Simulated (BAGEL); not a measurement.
# C2H4GaN (SMILES N=C=[CH][GaH2]), step by step

We compute the energy (HF/cc-pVDZ), then the energy (NEVPT2(2,2)/cc-pVDZ), then a single-point energy (CASPT2(2,2)/cc-pVDZ) of C2H4GaN. 

Program for the calculation: BAGEL 1.2.2.

1 further run of the same task is left out (set aside as unsound or not needed).

## (1) The structure to begin with

C2H4GaN has 8 atoms, charge 0, and is taken as a singlet. As SMILES, `N=C=[CH][GaH2]`. The coordinates come from a PBE0-D4/def2-TZVP relaxation.

Bond lengths: N1–C2 1.214 Å, C2–C3 1.309 Å, C3–Ga4 1.931 Å, N1–H5 1.014 Å, C3–H6 1.084 Å, Ga4–H7 1.565 Å, Ga4–H8 1.565 Å. Angles: N1–C2–C3 173.8°, C2–C3–Ga4 119.1°, C2–N1–H5 119.2°, C2–C3–H6 118.2°, Ga4–C3–H6 122.7°, C3–Ga4–H7 118.3°, C3–Ga4–H8 118.1°, H7–Ga4–H8 123.7°.

## (2) A single-point energy at HF/cc-pVDZ (density fitting with svp-jkfit) (run 1)

The input, calc.json:

```json
{ "bagel": [

{
  "title": "molecule",
  "basis": "cc-pvdz.json",
  "df_basis": "svp-jkfit",
  "angstrom": "true",
  "geometry": [
    { "atom": "N", "xyz": [       0.336918,       2.061701,      -0.854571 ] },
    { "atom": "C", "xyz": [       0.365618,       1.114901,      -0.095971 ] },
    { "atom": "C", "xyz": [       0.472318,       0.025701,       0.622829 ] },
    { "atom": "Ga", "xyz": [      -0.381282,      -1.593599,       0.007229 ] },
    { "atom": "H", "xyz": [      -0.411382,       2.740601,      -0.770171 ] },
    { "atom": "H", "xyz": [       1.040500,       0.073900,       1.545200 ] },
    { "atom": "H", "xyz": [      -0.231882,      -2.886399,       0.876329 ] },
    { "atom": "H", "xyz": [      -1.190582,      -1.536799,      -1.330671 ] }
  ]
},

{ "title": "hf" },

{ "title": "print", "file": "orbitals.molden", "orbitals": "true" }

]}
```

The basis set cc-pVDZ is read from a file made from the Basis Set Exchange's data (not shown).

Command:

```bash
BAGEL_NUM_THREADS=1 BAGEL calc.json > calc.out
```

What it wrote:

```text
* using 1 threads per process

  ===============================================================
  ===============================================================

  *** Geometry ***

  { "atom" : "N", "xyz" : [      0.636683,      3.896050,     -1.614905 ] },
  { "atom" : "C", "xyz" : [      0.690918,      2.106858,     -0.181359 ] },
  { "atom" : "C", "xyz" : [      0.892552,      0.048568,      1.176976 ] },
[... 4 lines of this table left out ...]
  { "atom" : "H", "xyz" : [     -2.249874,     -2.904129,     -2.514604 ] },

  Number of auxiliary basis functions:      565

  Since a DF basis is specified, we compute 2- and 3-index integrals:
    o Being stored without compression. Storage requirement is 0.036 GB

  Number of basis functions:       89
  Number of electrons      :       54

    * METHOD: MOLECULE                             0.20

  *** RHF ***

  === Nuclear Repulsion ===
   206.7592727283

      * DIIS with orbital gradients will be used.

  === RHF iteration (cc-pvdz.json) ===
      0      -2055.52518799          0.01230859           0.06
      1      -2055.64455940          0.00746957           0.05
      2      -2055.67858084          0.00174033           0.05
[... 11 lines of this table left out ...]
     14      -2055.68190194          0.00000001           0.05
    * SCF iteration converged.

    * Permanent dipole moment:
           (    0.381288,    -0.272371,    -0.403784) a.u.

    * METHOD: HF                                   0.90

    * METHOD: PRINT                                0.01

  ===============================================================
```

Wall time 1.3 s (1 thread of AMD EPYC 9R45 (Zen 5), shared host); peak memory 0.15 GiB.

## (3) A single-point energy at NEVPT2(2,2)/cc-pVDZ (density fitting with svp-jkfit) (run 2)

The input, input.json:

```json
{ "bagel": [

{
  "title": "molecule",
  "basis": "cc-pvdz.json",
  "df_basis": "svp-jkfit",
  "angstrom": true,
  "geometry": [
    { "atom": "N", "xyz": [       0.336918,       2.061701,      -0.854571 ] },
    { "atom": "C", "xyz": [       0.365618,       1.114901,      -0.095971 ] },
    { "atom": "C", "xyz": [       0.472318,       0.025701,       0.622829 ] },
    { "atom": "Ga", "xyz": [      -0.381282,      -1.593599,       0.007229 ] },
    { "atom": "H", "xyz": [      -0.411382,       2.740601,      -0.770171 ] },
    { "atom": "H", "xyz": [       1.040500,       0.073900,       1.545200 ] },
    { "atom": "H", "xyz": [      -0.231882,      -2.886399,       0.876329 ] },
    { "atom": "H", "xyz": [      -1.190582,      -1.536799,      -1.330671 ] }
  ]
},

{ "title": "hf" },

{ "title": "nevpt2", "nstate": 1, "nact": 2, "nclosed": 26, "active": [21, 51], "maxiter": 200, "natocc": true, "ncore": 12 },

{ "title": "print", "file": "orbitals.molden", "orbitals": true }

]}
```

The basis set cc-pVDZ is read from a file made from the Basis Set Exchange's data (not shown).

Command:

```bash
BAGEL_NUM_THREADS=1 BAGEL input.json > input.out
```

What it wrote:

```text
* using 1 threads per process

  ===============================================================
  ===============================================================

  *** Geometry ***

  { "atom" : "N", "xyz" : [      0.636683,      3.896050,     -1.614905 ] },
  { "atom" : "C", "xyz" : [      0.690918,      2.106858,     -0.181359 ] },
  { "atom" : "C", "xyz" : [      0.892552,      0.048568,      1.176976 ] },
[... 4 lines of this table left out ...]
  { "atom" : "H", "xyz" : [     -2.249874,     -2.904129,     -2.514604 ] },

[... 23 lines left out ...]
    * SCF iteration converged.
[... 1 line left out ...]
    * Permanent dipole moment:
[... 28 lines left out ...]
    * Second-order optimization converged. *
[... 9 lines left out ...]
     * ci vector, state   0, <S^2> = 0.0000
       2.     0.9960070804
       .2    -0.0892742727

  === DF-NEVPT2 calculation ===

    * 3-index integral transformation done
    * assembly done

      NEVPT2 correlation energy:   -0.4841794115      0.13

          (+0)     -0.4233594665
          (+0)'    -0.0153569807
          (+1)     -0.0052671657
          (+1)'    -0.0000000000
          (+2)     -0.0001860655
          (-1)     -0.0306295899
          (-1)'     0.0000000000
          (-2)     -0.0093801432

      NEVPT2 total energy:       -2056.1805792161

    * METHOD: NEVPT2                               2.95

    * METHOD: PRINT                                0.01

  ===============================================================
```

It took 4.5 s on 1 thread of AMD EPYC 9R45 (Zen 5), shared host; peak memory 0.15 GiB.

## (4) A single-point energy at CASPT2(2,2)/cc-pVDZ (density fitting with svp-jkfit) (run 3)

Edit calc.json of step 2 so:

```diff
@@ -21,3 +21,7 @@
 
-{ "title": "print", "file": "orbitals.molden", "orbitals": "true" }
+{ "title": "casscf", "nstate": 1, "nact": 2, "nclosed": 26, "active": [21, 51], "maxiter": 200, "natocc": "true" },
+
+{ "title": "print", "file": "orbitals.molden", "orbitals": "true" },
+
+{ "title": "smith", "method": "caspt2", "ms": "true", "xms": "true", "sssr": "true", "shift": 0.2, "shift_imag": "true", "ncore": 12 }
```

The basis set cc-pVDZ is read from a file made from the Basis Set Exchange's data (not shown).

Command:

```bash
BAGEL_NUM_THREADS=1 BAGEL calc.json > calc.out
```

What it wrote:

```text
* using 1 threads per process

  ===============================================================
  ===============================================================

  *** Geometry ***

  { "atom" : "N", "xyz" : [      0.636683,      3.896050,     -1.614905 ] },
  { "atom" : "C", "xyz" : [      0.690918,      2.106858,     -0.181359 ] },
  { "atom" : "C", "xyz" : [      0.892552,      0.048568,      1.176976 ] },
[... 4 lines of this table left out ...]
  { "atom" : "H", "xyz" : [     -2.249874,     -2.904129,     -2.514604 ] },

[... 25 lines left out ...]
    * Permanent dipole moment:
[... 37 lines left out ...]
     * ci vector, state   0, <S^2> = 0.0000
[... 21 lines left out ...]
       #      aibj      arbs      arbi      airj      risj      airs      arst      rist         Etot      error   time
[... 10 lines left out ...]
      ------------------------------------------------------------------------------------------------------------------

    * CASPT2 energy : state  0    -2056.1863974638
        w/o shift correction      -2056.1830711951
        reference weight              0.8439131071

    * METHOD: SMITH                                0.58

  ===============================================================
```

Wall time 4.8 s (1 thread of AMD EPYC 9R45 (Zen 5), shared host); peak memory 0.27 GiB.

## (5) What came out

```
                                quantity           value
         run 1, HF/cc-pVDZ: total energy  -2055.68190 Eh
        run 1, HF/cc-pVDZ: dipole moment          1.57 D
          run 1, HF/cc-pVDZ: HOMO energy        -9.54 eV
          run 1, HF/cc-pVDZ: LUMO energy         1.37 eV
        run 1, HF/cc-pVDZ: HOMO–LUMO gap        10.91 eV
run 2, NEVPT2(2,2)/cc-pVDZ: total energy  -2056.18058 Eh
run 3, CASPT2(2,2)/cc-pVDZ: total energy  -2056.18640 Eh
```
